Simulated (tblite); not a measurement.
# MgSiH3ClO (SMILES [SiH3][O][Mg][Cl]) at GFN2-xTB

Aim: the solvation energy at fixed shape (GBSA, dmso) of MgSiH3ClO at GFN2-xTB, from 2 runs. Input form: a Python script.

The calculation is run with tblite 0.8.0.

6 further runs of the same task are left out: 1 that didn't finish, 5 set aside as unsound or not needed.

### 1 The structure to begin with

MgSiH3ClO has 7 atoms, charge 0, and is taken as a singlet. SMILES: `[SiH3][O][Mg][Cl]`. The coordinates come from a PBE0-D4/def2-TZVP relaxation.

Bond lengths: Si1–O2 1.615 Å, O2–Mg3 1.780 Å, Mg3–Cl4 2.171 Å, Si1–H5 1.492 Å, Si1–H6 1.492 Å, Si1–H7 1.492 Å. Angles: Si1–O2–Mg3 180.0°, O2–Mg3–Cl4 180.0°, O2–Si1–H5 111.1°, O2–Si1–H6 111.1°, O2–Si1–H7 111.1°, H5–Si1–H6 107.8°, H5–Si1–H7 107.8°, H6–Si1–H7 107.8°.

### 2 Energy and one-electron properties at GFN2-xTB

The input, job.py:

```python
import json
import numpy as np
from tblite.interface import Calculator

symbols = ["Si", "O", "Mg", "Cl", "H", "H", "H"]
numbers = np.array([14, 8, 12, 17, 1, 1, 1])
positions = np.array([
    [0.207000, 1.253800, 0.051200],
    [-0.042900, -0.339800, -0.021900],
    [-0.318700, -2.096500, -0.102100],
    [-0.655000, -4.239500, -0.199800],
    [-0.588300, 1.971200, -0.987000],
    [-0.186000, 1.799400, 1.382800],
    [1.645100, 1.583400, -0.169000],
]) / 0.529177210903

def run(charge, uhf):
    calculator = Calculator("GFN2-xTB", numbers, positions, charge=charge, uhf=uhf)
    calculator.set("verbosity", 0)
    calculator.add("spin-polarization", 1.0)
    return calculator.singlepoint()

states = [[0, 0], [0, 2], [0, 4]]  # charge, unpaired electrons
runs = [run(q, n) for q, n in states]
e = np.array([x.get('energy') for x in runs])
for (q, n), x in zip(states, e):
    print(f"charge {q:+d}, {n} unpaired: E = {x:.8f} Eh, relative {(x - e[0]) * 627.5095:.4f} kcal/mol")
out = {k: np.asarray(runs[0].get(k)).tolist() for k in ("energy", "gradient", "charges", "dipole", "orbital-energies", "orbital-occupations")}
out.update(symbols=symbols, positions=(positions * 0.529177210903).tolist(), state_energies=e.tolist(), state_charges=[x.get("charges").tolist() for x in runs])
json.dump(out, open("results.json", "w"))
```

On the command line:

```bash
$ python job.py
```

Standard output:

```text
charge +0, 0 unpaired: E = -12.54201385 Eh, relative 0.0000 kcal/mol
charge +0, 2 unpaired: E = -12.45812757 Eh, relative 52.6394 kcal/mol
charge +0, 4 unpaired: E = -12.22158906 Eh, relative 201.0696 kcal/mol
```

Run time: 0.2 s. Hardware: 1 thread of Arm Neoverse V1, shared host.

Atomic charges (e):

| atom | Mulliken |
| --- | --- |
| Si1 | +0.500 |
| O2 | -0.479 |
| Mg3 | +0.489 |
| Cl4 | -0.202 |
| H5 | -0.103 |
| H6 | -0.103 |
| H7 | -0.103 |

### 3 The polarisability at GFN2-xTB (GBSA dmso)

The input, calc.py:

```python
"""GFN2-xTB finite-field polarizability"""
import json
import numpy as np
from tblite.interface import Calculator
from tblite.library import ffi

symbols = ["Si", "O", "Mg", "Cl", "H", "H", "H"]
numbers = np.array([14, 8, 12, 17, 1, 1, 1])
positions = np.array([  # bohr
    [0.391173, 2.369339, 0.096754],
    [-0.081069, -0.642129, -0.041385],
    [-0.602256, -3.961811, -0.192941],
    [-1.237771, -8.011494, -0.377567],
    [-1.111726, 3.725028, -1.865160],
    [-0.351489, 3.400373, 2.613113],
    [3.108788, 2.992192, -0.319364],
])

def dipole(field):
    tb = Calculator("GFN2-xTB", numbers, positions, charge=0, uhf=0)
    tb.set("verbosity", 0)
    tb.set("accuracy", 0.01)
    tb.add("spin-polarization", 1.0)
    tb.add("gbsa-solvation", "dmso")
    tb.add("electric-field", ffi.new("double[3]", list(field)))
    return tb.singlepoint()

F = 0.002  # field step, atomic units
res = dipole([0.0, 0.0, 0.0])
alpha = np.array([(dipole(F * v).get('dipole') - dipole(-F * v).get('dipole')) / (2 * F) for v in np.eye(3)])
print(f"E = {res.get('energy'):.8f} Eh")
print("polarizability tensor (bohr^3)")
for row in alpha:
    print("".join(f"{v:12.4f}" for v in row))
w = np.linalg.eigvalsh((alpha + alpha.T) / 2)
print("principal values", np.round(w, 3), " isotropic %.3f" % w.mean())
out = {k: np.asarray(res.get(k)).tolist() for k in ("energy", "gradient", "charges", "dipole", "orbital-energies", "orbital-occupations")}
out.update(symbols=symbols, positions=(positions * 0.529177210903).tolist(), alpha=alpha.tolist())
json.dump(out, open("results.json", "w"))
```

On the command line:

```bash
$ python calc.py
```

Standard output:

```text
E = -12.54743896 Eh
polarizability tensor (bohr^3)
     71.6782     20.7961      0.9462
     20.7461    200.7348      6.0338
      0.9477      6.0525     68.6816
principal values [ 68.405  68.418 204.271]  isotropic 113.698
```

Run time: 0.22 s. Hardware: 1 thread of Arm Neoverse V1, shared host.

### 4 Results

Level: GFN2-xTB.

| quantity | value |
| --- | --- |
| gas phase: total energy | -12.54201 Eh |
| gas phase: dipole moment | 1.53 D |
| gas phase: HOMO energy | -10.71 eV |
| gas phase: LUMO energy | -9.40 eV |
| gas phase: HOMO–LUMO gap | 1.31 eV |
| gas phase: largest force on an atom | 0.482 eV/Å |
| GBSA, dmso: total energy | -12.54744 Eh |
| GBSA, dmso: dipole moment | 2.13 D |
| GBSA, dmso: HOMO energy | -11.12 eV |
| GBSA, dmso: LUMO energy | -9.54 eV |
| GBSA, dmso: HOMO–LUMO gap | 1.58 eV |
| GBSA, dmso: largest force on an atom | 0.558 eV/Å |
| GBSA, dmso: mean static polarisability | 113.7 bohr³ |
| energy change from gas to solvent at fixed shape | -0.148 eV |

What this shows: The solvent model (GBSA, dmso) lowers the energy by 0.15 eV (−14.2 kJ/mol) at the same shape. The largest force (GBSA, dmso) is 0.56 eV/Å: the shape isn't a stationary point for this species at this level. The largest force (gas phase) is 0.48 eV/Å: the shape isn't a stationary point for this species at this level. Mulliken charges (gas phase) run from -0.48 on O2 to +0.50 on Si1.
